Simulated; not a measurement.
# Ge2W: what a guessed cell relaxes into, part 2 of 4

Aim: relax a trial structure of Ge2W and see where it ends.

DFT PBE, scalar-relativistic, plane waves, PAW.

## 3. Coarse relaxation

Contents of input.yaml:

```yaml
crystal:
  lattice:
    - [4.62696784, 0.0, 0.0]
    - [0.0, 5.56763196, 0.0]
    - [0.0, 0.0, 5.21663817]
  atoms:
    - { symbol: Ge, position: [0.0, 0.81030212, 0.98893289] }
    - { symbol: Ge, position: [0.0, 0.18969788, 0.98893289] }
    - { symbol: Ge, position: [0.5, 0.31030212, 0.01106711] }
    - { symbol: Ge, position: [0.5, 0.68969788, 0.01106711] }
    - { symbol: W, position: [0.0, 0.0, 0.32145438] }
    - { symbol: W, position: [0.5, 0.5, 0.67854562] }
basis:
  ecutwfc: 420
kpoints:
  mp_grid: { grid: [4, 4, 4] }
hamiltonian:
  xc: pbe
scf:
  occupations: { method: gaussian, width: 0.1 }
  lower_state_search: "off"
output:
  forces: true
  stress: true
  eigenvalues: true
relax:
  adjacent_minimum: "off"
  f_tol: 0.04
  max_steps: 70
  cell: { stress_tol: 0.4 }
```

Command:

```
$ dft run input.yaml --threads 1 --pin off --max-ram 2560MiB --backend cpu --events-out ev --progress --plain --runs-dir out
```

Log:

```text
Warning: RAYON_NUM_THREADS=1 ignored (pool sized by the plan → 1); use --threads N
Engine: dft, aarch64-unknown-linux-gnu
Pseudopotentials: kind: paw
Pseudopotential: Ge, paw, valence charge 14, recommended cutoff 420 eV (normal), Ge.paw
Pseudopotential: W, paw, valence charge 14, recommended cutoff 420 eV (normal), W.paw
Functional definition: PBE
  parameter kappa = 0.804
  parameter beta = 0.06672455060314922
  exchange = pbe_x(kappa = kappa, mu = beta*pi^2/3)
  correlation = pbe_c(beta = beta)
Crystal: 6 atoms, lattice volume = 134.387 Å³
Basis set: ecut = 420 eV, 2605 PW (Γ), exchange–correlation on 64×80×72 points (8 copies of the dense FFT grid, shifted against one another)
Bands: 51, of which v1, the nominal top of the filled ones, is band 42 counted from 1 (41 counted from 0)
Symmetry: 8 space group operations
Space group: Pmmn (ITA 59), of the structure as read, at distance tolerance 5.1e-5 Å
k-points: 27 of 64
Non-local potential: Ge, projectors of the file, l = 0: 2, l = 1: 2, l = 2: 3, l = 3: 1
Non-local potential: W, projectors of the file, l = 0: 3, l = 1: 2, l = 2: 2, l = 3: 1
PAW form: soft (Blöchl's): semilocal exchange-correlation on the pseudo side does not see the compensation charge
PAW one-centre angular grid: Ge, 590 points (default); XC on 64 Gauss nodes
PAW one-centre angular grid: W, 590 points (default); XC on 64 Gauss nodes
Initial density: superposition of atomic densities (neutral atoms: chi_scale 0, normalization atom), corrected by the library's trained network
Initial wavefunctions: pseudopotential atomic-orbital guess
Functional: x = pbe(κ = 0.804, μ = 0.2195149727645171), c = pbe(β = 0.06672455060314922)
SCF iter   1: F=—  HF=-37928.914192 eV  |F-HF|=—  |Δ(HF+E_count)|=         —  Δρ=8.71e-3  dr2=1.46e-1  ethr=1.77e-3  ⟨swp⟩=6.1  Hψ=4828  notcnv=0
preconditioner: auto → LDOS  [metal: Δε(μ)=0.036 eV  Ē_g=18.503 eV  σ=0.100 eV  W_gap=0.20  n_scr=30 (ndim 8)  ℏωp=26.4 eV  f_vac=0.022  D(μ)=8.49/eV (n_scr^D=84)  β→1.0]
SCF iter   2: F=—  HF=-37928.900437 eV  |F-HF|=—  |Δ(HF+E_count)|=   1.38e-2  Δρ=3.48e-3  dr2=1.22e-2  ethr=1.74e-4  ⟨swp⟩=1.8  Hψ=1861  notcnv=0  defer=19
SCF iter   3: F=—  HF=-37928.899707 eV  |F-HF|=—  |Δ(HF+E_count)|=   7.30e-4  Δρ=2.06e-3  dr2=4.63e-3  ethr=1.46e-5  ⟨swp⟩=2.0  Hψ=2469  notcnv=0  defer=19
SCF iter   4: F=—  HF=-37928.898890 eV  |F-HF|=—  |Δ(HF+E_count)|=   8.17e-4  Δρ=7.76e-4  dr2=1.01e-3  ethr=5.51e-6  ⟨swp⟩=2.0  Hψ=1449  notcnv=0  defer=19
SCF iter   5: F=—  HF=-37928.898715 eV  |F-HF|=—  |Δ(HF+E_count)|=   1.76e-4  Δρ=2.42e-4  dr2=7.79e-5  ethr=1.20e-6  ⟨swp⟩=2.1  Hψ=1608  notcnv=0  defer=19
SCF iter   6: F=—  HF=-37928.898697 eV  |F-HF|=—  |Δ(HF+E_count)|=   1.74e-5  Δρ=5.76e-5  dr2=8.36e-6  ethr=9.28e-8  ⟨swp⟩=2.4  Hψ=2021  notcnv=0  defer=19
SCF iter   7: F=—  HF=-37928.898697 eV  |F-HF|=—  |Δ(HF+E_count)|=   5.75e-7  Δρ=1.41e-5  dr2=2.78e-7  ethr=9.95e-9  ⟨swp⟩=2.3  Hψ=1936  notcnv=0  defer=19
SCF iter   8: F=-37928.898697 eV  HF=-37928.898697 eV  |F-HF|=1.66e-8  |Δ(HF+E_count)|=   1.18e-7  Δρ=5.51e-6  dr2=4.42e-8  ethr=1.19e-10  ⟨swp⟩=9.3  Hψ=5424  notcnv=0
SCF 1 converged in 8 iterations: F = -37928.898697 eV  dr2 = 4.42e-8
relax step   1: F+E_penalty+E_count = -37928.89869666 eV  Δ(F+E_penalty+E_count) = +0.000e0 eV  max|allowed force component| = 1.817e1 eV/Å  Δτ_max = 0.0000 Å  P = +41.818 GPa  Ω = 134.387 Å³  (8 SCF iters, dr2 threshold 1.00e-7 eV, accepted)
Crystal: 6 atoms, lattice volume = 139.627 Å³
Basis set: ecut = 420 eV, 2721 PW (Γ), exchange–correlation on 64×80×72 points (8 copies of the dense FFT grid, shifted against one another)
Initial density: handed on by an earlier stage of this run
Initial wavefunctions: those handed on with the density
SCF iter   1: F=—  HF=-37938.691938 eV  |F-HF|=—  |Δ(HF+E_count)|=         —  Δρ=3.64e-2  dr2=3.86e0  ethr=3.10e-3  ⟨swp⟩=6.3  Hψ=5513  notcnv=0
preconditioner: auto → LDOS  [metal: Δε(μ)=0.056 eV  Ē_g=18.231 eV  σ=0.100 eV  W_gap=0.29  n_scr=30 (ndim 8)  ℏωp=25.9 eV  f_vac=0.021  D(μ)=10.09/eV (n_scr^D=112)  β→1.0]
SCF iter   2: F=—  HF=-37938.237325 eV  |F-HF|=—  |Δ(HF+E_count)|=   4.55e-1  Δρ=2.66e-2  dr2=1.53e0  ethr=3.10e-3  ⟨swp⟩=3.0  Hψ=3003  notcnv=0  defer=59
SCF iter   3: F=—  HF=-37937.856109 eV  |F-HF|=—  |Δ(HF+E_count)|=   3.81e-1  Δρ=6.28e-3  dr2=9.54e-2  ethr=1.82e-3  ⟨swp⟩=3.1  Hψ=2678  notcnv=0  defer=58
SCF iter   4: F=—  HF=-37937.838931 eV  |F-HF|=—  |Δ(HF+E_count)|=   1.72e-2  Δρ=1.88e-3  dr2=6.72e-3  ethr=1.14e-4  ⟨swp⟩=2.0  Hψ=1720  notcnv=0  defer=57
SCF iter   5: F=—  HF=-37937.838586 eV  |F-HF|=—  |Δ(HF+E_count)|=   3.45e-4  Δρ=6.58e-4  dr2=1.10e-3  ethr=8.00e-6  ⟨swp⟩=2.0  Hψ=1694  notcnv=0  defer=57
SCF iter   6: F=—  HF=-37937.838607 eV  |F-HF|=—  |Δ(HF+E_count)|=   2.08e-5  Δρ=1.95e-4  dr2=6.40e-5  ethr=1.31e-6  ⟨swp⟩=2.0  Hψ=1540  notcnv=0  defer=57
SCF iter   7: F=—  HF=-37937.838668 eV  |F-HF|=—  |Δ(HF+E_count)|=   6.09e-5  Δρ=6.46e-5  dr2=7.91e-6  ethr=7.62e-8  ⟨swp⟩=2.7  Hψ=2443  notcnv=0  defer=57
SCF iter   8: F=-37937.838665 eV  HF=-37937.838665 eV  |F-HF|=2.34e-7  |Δ(HF+E_count)|=   2.02e-6  Δρ=1.74e-5  dr2=3.03e-7  ethr=7.14e-10  ⟨swp⟩=9.0  Hψ=6870  notcnv=0
SCF 2 converged in 8 iterations: F = -37937.838665 eV  dr2 = 3.03e-7
relax step   2: F+E_penalty+E_count = -37937.83866526 eV  Δ(F+E_penalty+E_count) = -8.940e0 eV  max|allowed force component| = 3.039e0 eV/Å  Δτ_max = 0.1966 Å  P = +1.401 GPa  Ω = 139.627 Å³  energy of the carried Pulay correction = -1.508e-3 eV  (8 SCF iters, dr2 threshold 6.00e-7 eV, accepted)
Crystal: 6 atoms, lattice volume = 131.487 Å³
Basis set: ecut = 420 eV, 2585 PW (Γ), exchange–correlation on 64×80×72 points (8 copies of the dense FFT grid, shifted against one another)
iter 1 solved again at ethr=2.55e-4 eV; its pass at ethr=3.10e-3 eV (dr2=2.14e-1 eV) is discarded
SCF iter   1: F=—  HF=-37940.651849 eV  |F-HF|=—  |Δ(HF+E_count)|=         —  Δρ=1.47e-2  dr2=2.16e-1  ethr=2.55e-4  ⟨swp⟩=1.0  Hψ=7100  notcnv=0
preconditioner: auto → Kerker (q_TF=auto, 2.532 Å⁻¹)  [metal: Δε(μ)=0.027 eV  Ē_g=18.257 eV  σ=0.100 eV  W_gap=0.15  n_scr=30 (ndim 8)  ℏωp=26.7 eV  f_vac=0.009  D(μ)=6.64/eV (n_scr^D=64)]
SCF iter   2: F=—  HF=-37940.627843 eV  |F-HF|=—  |Δ(HF+E_count)|=   2.40e-2  Δρ=8.32e-3  dr2=7.02e-2  ethr=2.55e-4  ⟨swp⟩=1.1  Hψ=1379  notcnv=0
SCF iter   3: F=—  HF=-37940.618784 eV  |F-HF|=—  |Δ(HF+E_count)|=   9.06e-3  Δρ=1.10e-3  dr2=1.57e-3  ethr=8.35e-5  ⟨swp⟩=2.0  Hψ=1718  notcnv=0
SCF iter   4: F=—  HF=-37940.618619 eV  |F-HF|=—  |Δ(HF+E_count)|=   1.65e-4  Δρ=5.48e-4  dr2=4.90e-4  ethr=1.87e-6  ⟨swp⟩=2.0  Hψ=2253  notcnv=0
SCF iter   5: F=—  HF=-37940.618407 eV  |F-HF|=—  |Δ(HF+E_count)|=   2.12e-4  Δρ=1.74e-4  dr2=7.12e-5  ethr=5.83e-7  ⟨swp⟩=2.0  Hψ=2204  notcnv=0
SCF iter   6: F=—  HF=-37940.618408 eV  |F-HF|=—  |Δ(HF+E_count)|=   9.72e-7  Δρ=5.23e-5  dr2=6.49e-6  ethr=8.47e-8  ⟨swp⟩=2.0  Hψ=1758  notcnv=0
SCF iter   7: F=—  HF=-37940.618409 eV  |F-HF|=—  |Δ(HF+E_count)|=   1.12e-6  Δρ=1.90e-5  dr2=7.91e-7  ethr=7.73e-9  ⟨swp⟩=2.0  Hψ=1745  notcnv=0
SCF iter   8: F=-37940.618409 eV  HF=-37940.618409 eV  |F-HF|=2.36e-8  |Δ(HF+E_count)|=   2.97e-7  Δρ=4.96e-6  dr2=5.49e-8  ethr=7.14e-10  ⟨swp⟩=5.2  Hψ=4593  notcnv=0
SCF 3 converged in 8 iterations: F = -37940.618409 eV  dr2 = 5.49e-8
relax step   3: F+E_penalty+E_count = -37940.61840916 eV  Δ(F+E_penalty+E_count) = -2.780e0 eV  max|allowed force component| = 3.195e0 eV/Å  Δτ_max = 0.1583 Å  P = -3.714 GPa  Ω = 131.487 Å³  energy of the carried Pulay correction = +8.603e-4 eV  (8 SCF iters, dr2 threshold 6.00e-7 eV, accepted)
[... from here on, the SCF cycles and remarks between the steps are left out ...]
relax step   4: F+E_penalty+E_count = -37943.39008232 eV  Δ(F+E_penalty+E_count) = -2.772e0 eV  max|allowed force component| = 2.946e0 eV/Å  Δτ_max = 0.1774 Å  P = -4.434 GPa  Ω = 121.101 Å³  energy of the carried Pulay correction = +4.101e-3 eV  (8 SCF iters, dr2 threshold 6.00e-7 eV, accepted)
relax step   5: F+E_penalty+E_count = -37945.67192683 eV  Δ(F+E_penalty+E_count) = -2.282e0 eV  max|allowed force component| = 1.899e0 eV/Å  Δτ_max = 0.1998 Å  P = -1.552 GPa  Ω = 110.383 Å³  energy of the carried Pulay correction = +7.736e-3 eV  (8 SCF iters, dr2 threshold 6.00e-7 eV, accepted)
relax step   6: F+E_penalty+E_count = -37946.72184630 eV  Δ(F+E_penalty+E_count) = -1.050e0 eV  max|allowed force component| = 3.021e-1 eV/Å  Δτ_max = 0.1814 Å  P = +4.310 GPa  Ω = 101.916 Å³  energy of the carried Pulay correction = +1.084e-2 eV  (8 SCF iters, dr2 threshold 6.00e-7 eV, accepted)
relax step   7: F+E_penalty+E_count = -37946.80920247 eV  Δ(F+E_penalty+E_count) = -8.736e-2 eV  max|allowed force component| = 1.235e-1 eV/Å  Δτ_max = 0.0299 Å  P = -0.025 GPa  Ω = 105.422 Å³  energy of the carried Pulay correction = +9.528e-3 eV  (6 SCF iters, dr2 threshold 6.00e-7 eV, accepted)
relax step   8: F+E_penalty+E_count = -37946.81608642 eV  Δ(F+E_penalty+E_count) = -6.884e-3 eV  max|allowed force component| = 6.483e-2 eV/Å  Δτ_max = 0.0263 Å  P = +0.743 GPa  Ω = 105.191 Å³  energy of the carried Pulay correction = +9.614e-3 eV  (7 SCF iters, dr2 threshold 6.00e-7 eV, accepted)
relax step   9: F+E_penalty+E_count = -37946.81771717 eV  Δ(F+E_penalty+E_count) = -1.631e-3 eV  max|allowed force component| = 5.608e-2 eV/Å  Δτ_max = 0.0075 Å  P = -0.134 GPa  Ω = 105.678 Å³  energy of the carried Pulay correction = +9.434e-3 eV  (6 SCF iters, dr2 threshold 6.00e-7 eV, accepted)
relax step  10: F+E_penalty+E_count = -37946.81814807 eV  Δ(F+E_penalty+E_count) = -4.309e-4 eV  max|allowed force component| = 1.003e-2 eV/Å  Δτ_max = 0.0056 Å  P = -0.030 GPa  Ω = 105.670 Å³  energy of the carried Pulay correction = +9.437e-3 eV  (6 SCF iters, dr2 threshold 1.97e-7 eV, accepted)
Basis set: ecut = 420 eV, 2061 PW (Γ), exchange–correlation on 60×72×64 points (8 copies of the dense FFT grid, shifted against one another)
Initial wavefunctions: pseudopotential atomic-orbital guess (no wavefunctions were taken with the density)
iter 1 solved again at ethr=3.70e-8 eV; its pass at ethr=3.10e-3 eV (dr2=3.11e-5 eV) is discarded
SCF iter   1: F=—  HF=-37946.812370 eV  |F-HF|=—  |Δ(HF+E_count)|=         —  Δρ=2.70e-4  dr2=1.18e-5  ethr=3.70e-8  ⟨swp⟩=3.1  Hψ=8747  notcnv=0
preconditioner: auto → Kerker (q_TF=auto, 2.626 Å⁻¹)  [metal: Δε(μ)=0.039 eV  Ē_g=19.089 eV  σ=0.100 eV  W_gap=0.21  n_scr=28 (ndim 8)  ℏωp=29.8 eV  f_vac=0.005  D(μ)=3.26/eV (n_scr^D=26)]
SCF iter   2: F=—  HF=-37946.812423 eV  |F-HF|=—  |Δ(HF+E_count)|=   5.25e-5  Δρ=1.79e-4  dr2=1.00e-5  ethr=1.40e-8  ⟨swp⟩=2.0  Hψ=2231  notcnv=0
SCF iter   3: F=—  HF=-37946.812427 eV  |F-HF|=—  |Δ(HF+E_count)|=   4.05e-6  Δρ=6.46e-5  dr2=1.43e-6  ethr=1.19e-8  ⟨swp⟩=2.3  Hψ=2401  notcnv=0
SCF iter   4: F=—  HF=-37946.812424 eV  |F-HF|=—  |Δ(HF+E_count)|=   2.72e-6  Δρ=9.18e-6  dr2=5.24e-8  ethr=1.71e-9  ⟨swp⟩=2.8  Hψ=2604  notcnv=0
iter 5 did not close the SCF: its close was put off for the readings that it lacked (scf_convergence_deferred on its scf_iter line)
SCF iter   5: F=-37946.812424 eV  HF=-37946.812424 eV  |F-HF|=5.02e-10  |Δ(HF+E_count)|=   2.86e-8  Δρ=1.22e-6  dr2=1.33e-9  ethr=6.24e-11  ⟨swp⟩=2.0  Hψ=2289  notcnv=0
SCF iter   6: F=-37946.812424 eV  HF=-37946.812424 eV  |F-HF|=5.09e-11  |Δ(HF+E_count)|=  7.28e-11  Δρ=2.68e-7  dr2=1.25e-10  ethr=1.58e-12  ⟨swp⟩=2.3  Hψ=4897  notcnv=0
SCF 11 converged in 6 iterations: F = -37946.812424 eV  dr2 = 1.25e-10
relax step  11: F+E_penalty+E_count = -37946.81242416 eV  Δ(F+E_penalty+E_count) = +5.724e-3 eV  max|allowed force component| = 9.746e-3 eV/Å  Δτ_max = 0.0000 Å  P = -0.061 GPa  Ω = 105.670 Å³  stress off target by 1.28e-1 GPa  SCF on the basis re-selected at this cell (its energy is not comparable with the rows above)  (6 SCF iters)
basis re-selected at this cell: Δ(F+E_penalty+E_count) = +5.724e-3 eV, ΔP = -0.032 GPa vs the last step (what re-selecting the basis moved, of the pressure what is left beyond the Pulay correction that the steps carried, after the strain that the cell walked since its last selection, with what the two solves' SCF thresholds leave and, on support functions, any second-order correction that the steps lacked; it is no measure of the basis error at this ecutwfc). The dense FFT grid was sized anew with the basis: this SCF ran on 30×36×32 points, the steps before it on 32×40×36, so part of this shift can come from that change (see relax.cell in the input reference). This SCF's stress stands 1.28e-1 GPa from its target on what of the cell is left free (relax.cell.stress_tol is 4.00e-1 GPa) and its largest allowed force component is 9.75e-3 eV/Å (relax.f_tol is 4.00e-2 eV/Å): within both
SCF converged after 6 iterations
Free energy (F): -37946.812424 eV
Harris-Foulkes:  -37946.812424 eV  (|F-HF|=5.09e-11)
Internal energy: -37946.796127 eV  (E = F + TS)
E sigma→0 (E₀):  -37946.804276 eV
Entropy (-TS):   -0.016297 eV (-2.716 meV/atom)
Fermi energy:    14.470420 eV
--- Per-component energies (eV) ---
  E_band       = -646.749317
  E_kinetic    = 1348.636738
  E_local      = -10279.601369  (includes V_loc(G=0)·N_el)
  E_nonlocal   = 1681.793680
  E_hartree    = 4423.501187
  E_xc         = -836.003761
  E_vxc        = -736.350561  (∫ρ·V_xc dr)
  E_paw        = -25208.675445  (= ΣΔE_a)
  E_vpaw       = -1508.231310  (= ΣTr[D̂ρ^β])
  E_aug_tail   = 0.000963  (compensation charges beyond the density's cutoff)
  E_ewald      = -9076.448119
  E_smearing   = -0.016297  (= −TS)
  E_closure    = -0.000000  (closes the sum)
  Σ components = -37946.812424   (vs F -37946.812424, Δ=0.00e0)
--- Forces (eV/Å), atoms counted from 1 ---
  atom   1  Ge     0.00000000    -0.00129274     0.00086035
  atom   2  Ge     0.00000000     0.00129274     0.00086035
  atom   3  Ge    -0.00000000    -0.00129274    -0.00086035
  atom   4  Ge    -0.00000000     0.00129274    -0.00086035
  atom   5  W      0.00000000    -0.00000000     0.00974588
  atom   6  W      0.00000000     0.00000000    -0.00974588
  max |Σ_I F_I| component: 1.39e-17 eV/Å
--- Stress (GPa, compression-positive) ---
       -0.064631      -0.000000      -0.000000
       -0.000000       0.009131       0.000000
       -0.000000       0.000000      -0.128279
  P = ⅓ Tr σ = -0.0613 GPa (-0.613 kbar)
--- Band table (eV; the first three rows and the last of 27) ---
  k-point 0: bands = ["-59.3247", "-59.3226", "-23.6526", "-23.6504", "-23.6428", "-23.6052", "-23.5699", "-23.5413", "-10.3154", "-10.2581", "-10.1915", "-10.1825", "-10.1570", "-10.1491", "-10.1412", "-10.1307", "-10.1133", "-10.0963", "-10.0722", "-10.0662", "-10.0584", "-10.0405", "-10.0304", "-10.0283", "-10.0081", "-9.9961", "-9.9874", "-9.9492", "1.3821", "5.5179", "6.3772", "7.7429", "9.6621", "10.2458", "10.3566", "10.9702", "11.0860", "11.3761", "13.0880", "13.1909", "14.1386", "14.4085", "14.4549", "14.5282", "15.1850", "17.3780", "18.3777", "18.6489", "19.0449", "19.2256", "19.7621"]
  k-point 1: bands = ["-59.3247", "-59.3226", "-23.6515", "-23.6511", "-23.6454", "-23.6055", "-23.5698", "-23.5414", "-10.3140", "-10.2593", "-10.1936", "-10.1862", "-10.1559", "-10.1538", "-10.1375", "-10.1297", "-10.1070", "-10.1029", "-10.0717", "-10.0624", "-10.0570", "-10.0409", "-10.0308", "-10.0290", "-10.0080", "-9.9979", "-9.9918", "-9.9500", "1.7499", "5.0670", "6.2562", "8.1736", "9.5680", "9.6568", "10.0646", "10.6584", "11.3220", "12.6906", "13.1331", "13.6782", "13.7016", "13.7167", "13.9919", "15.2962", "15.6367", "16.2232", "17.7281", "18.0777", "18.4443", "18.8241", "19.7961"]
  k-point 2: bands = ["-59.3247", "-59.3226", "-23.6514", "-23.6503", "-23.6484", "-23.6058", "-23.5697", "-23.5414", "-10.3126", "-10.2606", "-10.1954", "-10.1901", "-10.1615", "-10.1507", "-10.1335", "-10.1286", "-10.1086", "-10.1013", "-10.0713", "-10.0594", "-10.0555", "-10.0418", "-10.0313", "-10.0299", "-10.0080", "-9.9997", "-9.9964", "-9.9507", "2.2962", "4.3529", "6.1424", "8.9699", "9.2184", "9.8403", "9.8541", "10.7102", "11.2351", "12.1236", "12.5561", "13.6277", "13.8581", "14.4009", "14.6266", "14.7615", "15.6074", "16.3544", "17.1117", "17.7251", "18.2089", "18.4921", "19.5305"]
  k-point 26: bands = ["-59.3236", "-59.3236", "-23.6491", "-23.6491", "-23.6340", "-23.6340", "-23.5564", "-23.5564", "-10.1665", "-10.1665", "-10.1660", "-10.1660", "-10.1399", "-10.1399", "-10.1294", "-10.1294", "-10.0970", "-10.0970", "-10.0924", "-10.0924", "-10.0778", "-10.0778", "-10.0774", "-10.0774", "-10.0266", "-10.0266", "-10.0256", "-10.0256", "4.8364", "4.8364", "5.1331", "5.1331", "8.9256", "8.9256", "10.2469", "10.2469", "12.9423", "12.9423", "13.2540", "13.2540", "13.9115", "13.9115", "14.5812", "14.5812", "16.0466", "16.0466", "18.7574", "18.7574", "18.8975", "18.8975", "20.4294"]
--- Relaxed structure (10 steps of the walk, 10 accepted, 1 SCFs on fresh bases) ---
  F+E_penalty+E_count = -37946.81242416 eV   max|allowed force component| = 9.746e-3 eV/Å   (the final SCF, on the basis selected at the relaxed cell)
  cell:  # Å, volume = 105.6700 Å³
    - [4.313874305956629, -1.900122482866776e-33, -1.1743246246043594e-33]
    - [-2.286418023498433e-33, 5.203801968612497, -5.0378215708357045e-17]
    - [-1.3239829781661122e-33, -4.720228005169887e-17, 4.707210964124545]
  atoms:
    - { symbol: Ge, position: [-5.880476555686075e-36, 0.7490139440557081, 0.8289869033742382] }
    - { symbol: Ge, position: [4.6881218623671814e-36, 0.25098605594429196, 0.8289869033742382] }
    - { symbol: Ge, position: [0.5, 0.24901394405570818, 0.17101309662576167] }
    - { symbol: Ge, position: [0.5, 0.750986055944292, 0.1710130966257617] }
    - { symbol: W, position: [1.4931532636788027e-35, 2.086077659883876e-18, 0.3535750269084404] }
    - { symbol: W, position: [0.5, 0.5, 0.6464249730915596] }
```

Wall time 2.1 min (1 thread of Arm Neoverse V2, shared host); peak memory 0.47 GiB.

The steps of the relaxation:

| step | E - E(step 1) (eV/cell) | largest force component (eV/Å) | pressure (GPa) | volume (Å³) |
| --- | --- | --- | --- | --- |
| 1 | 0.0000 | 18.1709 | 41.82 | 134.39 |
| 2 | -8.9400 | 3.0390 | 1.40 | 139.63 |
| 3 | -11.7197 | 3.1952 | -3.71 | 131.49 |
| 4 | -14.4914 | 2.9459 | -4.43 | 121.10 |
| 5 | -16.7732 | 1.8988 | -1.55 | 110.38 |
| 6 | -17.8231 | 0.3021 | 4.31 | 101.92 |
| 7 | -17.9105 | 0.1235 | -0.02 | 105.42 |
| 8 | -17.9174 | 0.0648 | 0.74 | 105.19 |
| 9 | -17.9190 | 0.0561 | -0.13 | 105.68 |
| 10 | -17.9195 | 0.0100 | -0.03 | 105.67 |
| 11 | -17.9137 | 0.0097 | -0.06 | 105.67 |

Step 1 is the start. Step 11 repeats the geometry before it on a plane-wave basis chosen anew for that cell, so its energy need not be comparable with the rows above.

|  | before | after | change |
| --- | --- | --- | --- |
| a (Å) | 4.627 | 4.314 | -6.8 % |
| b (Å) | 5.568 | 5.204 | -6.5 % |
| c (Å) | 5.217 | 4.707 | -9.8 % |
| volume (Å³/atom) | 22.40 | 17.61 | -21.4 % |
| shortest distance (Å) | 2.031 | 2.591 | +27.6 % |
| space group (0.01 Å) | Pmmn | Pmmn | same |

The run keeps the 8 symmetry operations of the start, so it could not have lowered the symmetry.

(Part 2 of 4 ends here.)
